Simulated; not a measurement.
# Co3O4: the cost of one run

Program: an electronic-structure code. Level of theory: DFT PBE+U (U_eff = 3.3 eV on Co 3d), scalar-relativistic, plane waves, PAW. These are calculated values, not measurements.

The COD entry's cell or inner coordinates are ideal or old and differ from later refinements, so a difference from it is no clean test against experiment.

## Step 1: The system as given

The structure is cubic, space group Fd-3m (No. 227). The conventional cell has a = 8.163 Å, b = 8.163 Å, c = 8.163 Å, α = 90.00°, β = 90.00°, γ = 90.00°. Around Co (site symmetry -3m) lie 6 O at 1.93 Å. Co (site symmetry -43m) is surrounded by 4 O at 1.97 Å. Around O (site symmetry 3m) lie 4 Co at 1.93 to 1.97 Å.

Coordinates:

```
CELL_PARAMETERS angstrom
0.00000 4.08139 4.08139
4.08139 0.00000 4.08139
4.08139 4.08139 0.00000
ATOMIC_POSITIONS crystal
Co 0.62500 0.62500 0.62500
Co 0.12500 0.62500 0.62500
Co 0.62500 0.62500 0.12500
Co 0.62500 0.12500 0.62500
Co 0.00000 0.00000 0.00000
Co 0.25000 0.25000 0.25000
O 0.38911 0.38911 0.38911
O 0.41734 0.86089 0.86089
O 0.38911 0.38911 0.83266
O 0.86089 0.41734 0.86089
O 0.83266 0.38911 0.38911
O 0.86089 0.86089 0.86089
O 0.38911 0.83266 0.38911
O 0.86089 0.86089 0.41734
```

This cell comes from an earlier session at PBE+U (U_eff = 3.3 eV on Co 3d): 9.712 Å³/atom at 0.00 GPa, on a 6×6×6 mesh.

## Step 2: Coarse mesh, to find the state of the open shells

Contents of input.yaml:

```yaml
crystal:
  lattice:
    - [0.0, 4.0813903871, 4.0813903871]
    - [4.0813903871, 0.0, 4.0813903871]
    - [4.0813903871, 4.0813903871, 0.0]
  atoms:
    - { symbol: Co, position: [0.625, 0.625, 0.625], spin: 4.0 }
    - { symbol: Co, position: [0.125, 0.625, 0.625], spin: 4.0 }
    - { symbol: Co, position: [0.625, 0.625, 0.125], spin: 4.0 }
    - { symbol: Co, position: [0.625, 0.125, 0.625], spin: 4.0 }
    - { symbol: Co, position: [0.0, 0.0, 0.0], spin: -4.0 }
    - { symbol: Co, position: [0.25, 0.25, 0.25], spin: -4.0 }
    - { symbol: O, position: [0.3891126129, 0.3891126129, 0.3891126129] }
    - { symbol: O, position: [0.4173378386, 0.8608873871, 0.8608873871] }
    - { symbol: O, position: [0.3891126129, 0.3891126129, 0.8326621614] }
    - { symbol: O, position: [0.8608873871, 0.4173378386, 0.8608873871] }
    - { symbol: O, position: [0.8326621614, 0.3891126129, 0.3891126129] }
    - { symbol: O, position: [0.8608873871, 0.8608873871, 0.8608873871] }
    - { symbol: O, position: [0.3891126129, 0.8326621614, 0.3891126129] }
    - { symbol: O, position: [0.8608873871, 0.8608873871, 0.4173378386] }
basis:
  ecutwfc: 420
  ecutrho_ratio: 4
kpoints:
  mp_grid: { grid: [3, 3, 3] }
hamiltonian:
  xc: pbe
  hubbard: { sites: [{ species: Co, l: d, u_eff: 3.3 }] }
scf:
  occupations: { method: gaussian, width: 0.05 }
output:
  forces: true
  stress: true
  eigenvalues: true
  populations: true
  hubbard: { sites: [{ species: Co, l: d }] }
magnetization:
  spin_polarized: true
```

Launch:

```bash
> dft run input.yaml --threads 8 --pin off --max-ram 22528MiB --backend cpu --events-out ev --progress --plain --runs-dir out
```

What time and memory should one allow on 8 threads of Intel Xeon Platinum 8259CL at 2.50GHz (Skylake/Cascade Lake), shared host?

About 2.2 min, with a peak of 2 GiB.
